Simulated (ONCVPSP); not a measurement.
# An ONCV potential for Mg, from input to tests

Do these settings give a usable potential? It is generated, then checked for transferability, scattering, ghosts and hardness.

Method: ONCVPSP 4.0.1.1 (patched build), LDA (Perdew-Wang 92), scalar-relativistic.

## (1) Starting point

The settings as typed:

```
element                 : magnesium (Mg, Z = 12)
type                    : optimised norm-conserving Vanderbilt (ONCV)
frozen core             : [He] 2s2
valence charge          : 8
reference configuration : 2p6 3s2
partial waves           : 3s: rc 1.90 bohr, ncon 3, nbas 7, qcut 3.4 1/bohr, 1 projector; 2p: rc 0.65 bohr, ncon 5, nbas 9, qcut 20 1/bohr, 1 projector; d scattering state at 0.25 Ha: rc 1.85 bohr, ncon 4, nbas 8, qcut 5.5 1/bohr, 2 projectors, debl 0.8 Ha
local potential         : polynomial inside 0.55 bohr (lpopt 2, dvloc0 4 Ha)
core correction         : not asked for
```

## (2) Generation

Contents of Mg.dat:

```
# ATOM AND REFERENCE CONFIGURATION
# atsym  z   nc   nv     iexc    psfile
  Mg 12.00    2    2  -001012      upf
#
#   n    l    f
    1    0    2.00
    2    0    2.00
    2    1    6.00
    3    0    2.00
#
# PSEUDOPOTENTIAL AND OPTIMIZATION
# lmax
    2
#
#   l,   rc,      ep,       ncon, nbas, qcut
    0    1.90    0.00    3    7    3.40
    1    0.65    0.00    5    9   20.00
    2    1.85    0.25    4    8    5.50
#
# LOCAL POTENTIAL
# lloc, lpopt,  rc(5),   dvloc0
    4    2    0.55    4.00
#
# VANDERBILT-KLEINMAN-BYLANDER PROJECTORs
# l, nproj, debl
    0    1    3.10
    1    1    2.80
    2    2    0.80
#
# MODEL CORE CHARGE
# icmod, fcfact, rcfact
    0    0.00    0.00
#
# LOG DERIVATIVE ANALYSIS
# epsh1, epsh2, depsh
   -3.00    5.00    0.02
#
# OUTPUT GRID
# rlmax, drl
    6.00    0.01
#
# TEST CONFIGURATIONS
# ncnf
    4
# nvcnf
#   n    l    f
    2
    2    1    6.00
    3    0    1.00
#
    2
    2    1    6.00
    3    0    0.00
#
    2
    2    1    6.00
    3    0    1.50
#
    3
    2    1    6.00
    3    0    0.00
    3    1    2.00
#
```

Run with:

```bash
$ oncvpsp.x < Mg.dat > Mg.out
```

Output in Mg.out (without the consistency checks and plot data):

```text
ONCVPSP  (Optimized Norm-Conservinng Vanderbilt PSeudopotential)
scalar-relativistic version 4.0.1.1, modified

#   n    l    f        energy (Ha)
    1    0    2.00    -4.6062488E+01
    2    0    2.00    -2.9141095E+00
    2    1    6.00    -1.7171481E+00
    3    0    2.00    -1.7573143E-01

Reference configufation results
  iterations    25
  all-electron total energy (Ha)   -1.99456229D+02

Begin loop to  construct optimized pseudo wave functions
and semi-local pseudopoentials for all angular momenta

Calculating optimized projector #   1

 for l=   0

    Fraction of norm inside rc  0.150301
    Optimizing pswf for qcut=   3.40 a_B^-1,  ecut=   5.79 Ha
    Residual kinetic energy error=  5.22D-05 Ha

    Energy error per electron        Cutoff
         Ha          eV             Ha
         0.01000     0.27211        2.17
         0.00100     0.02721        3.95
         0.00010     0.00272        5.40
         0.00001     0.00027       10.64

Calculating optimized projector #   1

 for l=   1

    Fraction of norm inside rc  0.537806
    Optimizing pswf for qcut=  19.98 a_B^-1,  ecut= 199.53 Ha
    Residual kinetic energy error=  3.59D-05 Ha

    Energy error per electron        Cutoff
         Ha          eV             Ha
         0.01000     0.27211      127.00
         0.00100     0.02721      159.98
         0.00010     0.00272      186.53
         0.00001     0.00027      384.17

   Wellstate for l =  2  n =  3
     eigenvalue =   0.2500
     asymptotic potential =   0.7500
     half-point radius =  5.7832

   Wellstate for l =  2  n =  4
     eigenvalue =   1.0500
     asymptotic potential =   1.5500
     half-point radius =  4.6195

Calculating optimized projector #   1

 for l=   2

    Fraction of norm inside rc  0.054494
    Optimizing pswf for qcut=   5.50 a_B^-1,  ecut=  15.11 Ha
    Residual kinetic energy error=  1.45D-05 Ha

    Energy error per electron        Cutoff
         Ha          eV             Ha
         0.01000     0.27211        2.93
         0.00100     0.02721        7.59
         0.00010     0.00272       11.87
         0.00001     0.00027       16.81

Calculating optimized projector #   2

 for l=   2

    Fraction of norm inside rc  0.202852
    Optimizing pswf for qcut=   5.50 a_B^-1,  ecut=  15.11 Ha
    Residual kinetic energy error=  2.16D-04 Ha

    Energy error per electron        Cutoff
         Ha          eV             Ha
         0.01000     0.27211        7.94
         0.00100     0.02721       12.55
         0.00010     0.00272       16.55
         0.00001     0.00027       31.13

Construct Vanderbilt / Kleinmman-Bylander projectors

B matrix Hermiticity error, ll=   2
   1   2    6.8907E-06

  Orthonormal projector coefficients -6.7692E+00 -2.4280E+00

Pseudoatom total energy  -37.996532

Diagnostic tests using Vanderbilt-Kleinman-Bylander pseudopotentials
  1 or more projectors used as specified by nproj input data

   l    rcore       rmatch      e in        delta e   norm test  slope test

   0   1.9079464   1.9658758  -0.1757314  -0.0000059   0.9999781   1.0000645

   1   0.6500244   0.6697605  -1.7171481  -0.0000621   0.9999972   1.0000616

   2   1.8517240   1.9079464   0.2500000   0.0000049   1.0000284   1.0000284
   2   1.8517240   1.9079464   1.0500000   0.0000085   1.0000633   1.0000633

 Testing for bound ghosts
   n   l    E NL Schr. Eq   E Basis Diag.   E Cutoff

       0                       -1.399304     34.03  WARNING - GHOST(-)
   1   0       -0.175737       -0.150657     34.03

   2   1       -1.717210       -1.669324    713.84

 Testing for highly-localized positive-energy ghosts
       l    <radius>/rc     E Basis Diag.   E Cutoff

Test configuration 0

   n   l     f        eae           eps        diff
   1   0  2.0000  -46.06248790
   2   0  2.0000   -2.91410945
   2   1  6.0000   -1.71714805   -1.71721013   -6.21D-05
   3   0  2.0000   -0.17573143   -0.17573734   -5.91D-06

    Total energies and differences
      AE_ref= -1.99456229D+02  AE_tst= -1.99456229D+02  dif=  0.00D+00
      PS_ref= -3.79965320D+01  PS_tst= -3.79965320D+01  dif= -2.84D-14
      PSP excitation error=  2.84D-14

Test configuration 1

   n   l     f        eae           eps        diff
   1   0  2.0000  -46.40244118
   2   0  2.0000   -3.24899108
   2   1  6.0000   -2.05151212   -2.04705288    4.46D-03
   3   0  1.0000   -0.42340313   -0.42304078    3.62D-04

    Total energies and differences
      AE_ref= -1.99456229D+02  AE_tst= -1.99159742D+02  dif=  2.96D-01
      PS_ref= -3.79965320D+01  PS_tst= -3.77001520D+01  dif=  2.96D-01
      PSP excitation error=  1.07D-04

Test configuration 2

   n   l     f        eae           eps        diff
   1   0  2.0000  -46.81771190
   2   0  2.0000   -3.65502956
   2   1  6.0000   -2.45626538   -2.44091859    1.53D-02

    Total energies and differences
      AE_ref= -1.99456229D+02  AE_tst= -1.98606909D+02  dif=  8.49D-01
      PS_ref= -3.79965320D+01  PS_tst= -3.71485354D+01  dif=  8.48D-01
      PSP excitation error=  1.32D-03

Test configuration 3

   n   l     f        eae           eps        diff
   1   0  2.0000  -46.22178126
   2   0  2.0000   -3.07142590
   2   1  6.0000   -1.87426267   -1.87266727    1.60D-03
   3   0  1.5000   -0.29494756   -0.29486553    8.20D-05

    Total energies and differences
      AE_ref= -1.99456229D+02  AE_tst= -1.99339028D+02  dif=  1.17D-01
      PS_ref= -3.79965320D+01  PS_tst= -3.78793419D+01  dif=  1.17D-01
      PSP excitation error=  1.09D-05

Test configuration 4

   n   l     f        eae           eps        diff
   1   0  2.0000  -46.20750093
   2   0  2.0000   -3.05715536
   2   1  6.0000   -1.85887579   -1.84456158    1.43D-02
   3   1  2.0000   -0.09910022   -0.09899659    1.04D-04

    Total energies and differences
      AE_ref= -1.99456229D+02  AE_tst= -1.99189191D+02  dif=  2.67D-01
      PS_ref= -3.79965320D+01  PS_tst= -3.77292824D+01  dif=  2.67D-01
      PSP excitation error= -2.11D-04
```

Run time: 3.2 s. Hardware: 1 thread of Neoverse-N1, shared host.

Partial waves on a coarse radial grid (AE all-electron, PS pseudo):

```
r (bohr)   2p AE   2p PS    3s AE   3s PS
   0.095  0.2791  0.1978   0.1129  0.0080
   0.190  0.6779  0.6237  -0.0213  0.0169
   0.285  0.9612  0.9781  -0.1537  0.0274
   0.380  1.1077  1.1345  -0.2289  0.0404
   0.475  1.1493  1.1558  -0.2484  0.0563
   0.570  1.1221  1.1222  -0.2263  0.0756
   0.665  1.0547  1.0547  -0.1770  0.0984
   0.760  0.9668  0.9669  -0.1120  0.1250
   0.855  0.8709  0.8709  -0.0393  0.1549
   0.950  0.7746  0.7746   0.0356  0.1879
   1.045  0.6824  0.6824   0.1092  0.2234
   1.140  0.5967  0.5967   0.1790  0.2608
   1.235  0.5189  0.5189   0.2438  0.2992
   1.330  0.4490  0.4490   0.3028  0.3379
   1.425  0.3872  0.3872   0.3556  0.3760
   1.520  0.3328  0.3328   0.4024  0.4129
   1.615  0.2854  0.2854   0.4431  0.4476
   1.710  0.2443  0.2443   0.4782  0.4796
   1.805  0.2087  0.2087   0.5080  0.5082
   1.900  0.1781  0.1781   0.5328  0.5328
   1.995  0.1518  0.1518   0.5530  0.5530
   2.090  0.1292  0.1292   0.5690  0.5690
   2.185  0.1099  0.1099   0.5811  0.5811
   2.280  0.0934  0.0934   0.5896  0.5896
   2.375  0.0793  0.0793   0.5950  0.5950
   2.470  0.0673  0.0673   0.5975  0.5975
```

## (3) Transferability, from the output's test configurations

The tests as a table, with energies relative to 2p6 3s2.

| valence configuration | charge | ΔE all-electron (eV) | error AE − PS (meV) |
| --- | --- | --- | --- |
| 2p6 3s1 | +1 | 8.068 | +2.9 |
| 2p6 3s0 | +2 | 23.111 | +36 |
| 2p6 3s1.5 | +0.5 | 3.189 | +0.3 |
| 2p6 3s0 3p2 | 0 | 7.266 | -5.7 |

## (4) Scattering by logarithmic derivatives

Taken from the files of the generation run. The phase is arctan(r·R′/R) of the radial function R, unwrapped, with energies in Ha. A pole is an energy at which the radial function vanishes at the test radius. The pseudo phase is shifted by a multiple of π to meet the all-electron one at the reference energy. Levels narrower than the energy grid can be missing from the poles. The last column is the largest difference on the grid between −0.5 and +0.5 Ha.

```tsv
channel	radius (bohr)	reference (Ha)	poles AE	poles PS	window around the reference with phases within 0.05 rad (Ha)	largest difference near zero (rad)
s	1.93	-0.18	-2.88, 2.32	-1.38, 2.15	-1.1 to 3.0	0.001
p	0.66	-1.72	4.56	4.74	the whole range	0.001
d	1.87	0.25	2.63	2.60	below 3.4	0.000
```

Phases (rad) along the scan:

```
E (Ha)    p AE    p PS    d AE    d PS
 -2.98  -0.686  -0.685   1.311   1.311
 -2.54  -0.804  -0.804   1.288   1.288
 -2.10  -0.908  -0.908   1.257   1.257
 -1.66  -0.998  -0.998   1.216   1.216
 -1.22  -1.076  -1.076   1.158   1.157
 -0.78  -1.144  -1.144   1.066   1.066
 -0.34  -1.203  -1.203   0.905   0.905
  0.10  -1.256  -1.254   0.567   0.567
  0.54  -1.302  -1.300  -0.150  -0.150
  0.98  -1.343  -1.341  -0.877  -0.877
  1.42  -1.379  -1.377  -1.226  -1.226
  1.86  -1.413  -1.410  -1.400  -1.400
  2.30  -1.444  -1.440  -1.508  -1.510
  2.74  -1.472  -1.467  -1.591  -1.598
  3.18  -1.498  -1.493  -1.673  -1.694
  3.62  -1.522  -1.516  -1.775  -1.867
  4.06  -1.546  -1.539  -1.952  -2.809
  4.50  -1.568  -1.560  -2.438  -4.398
  4.94  -1.589  -1.580  -3.673  -4.629
```

## (5) Convergence and ghost test

From the same output: the cutoffs (Ha) at which the residual kinetic energy of the hardest occupied pseudo-wave falls to 1 and 0.1 mHa per electron are 160 Ha and 187 Ha.

The program's own ghost test: GHOST(-) flagged for s at -38.1 eV; no localised positive-energy state flagged.

Cutoff (Ha) at which the first wave of each channel reaches a given error (Ha per electron):

```
  error     s      p     d
1.0e-02   2.2  127.0   2.9
3.2e-03   3.2  145.0   5.1
1.0e-03   4.0  160.0   7.6
3.2e-04   4.7  173.9   9.9
1.0e-04   5.4  186.5  11.9
3.2e-05   6.5  203.7  13.8
1.0e-05  10.6  384.2  16.8
```

## (6) Outcome

| quantity | value |
| --- | --- |
| cutoffs for 1 and 0.1 mHa per electron, occupied waves | 160 Ha and 187 Ha |
| bound ghosts | s at -38.08 eV |
| GHOST(+) flags | none at low energy |
| largest test error (AE − PS) | +36 meV, for 2p6 3s0 |
| largest phase difference near zero energy, channels read | 0.001 rad |

It has a bound ghost (s), a state that the atom doesn't have, and that rules the file out. The worst unpolarised test, 2p6 3s0, is off by 36 meV on 23.1 eV; by total energies transferability rates as fair. The potential is very hard: the looser tolerance needs 160 Ha. At the looser tolerance the 2p wave is the slowest; 3s needs 4 Ha. Near zero energy the phases of the channels with partial waves agree within 0.001 rad. These are tests on the free atom; a crystal test is still owed.
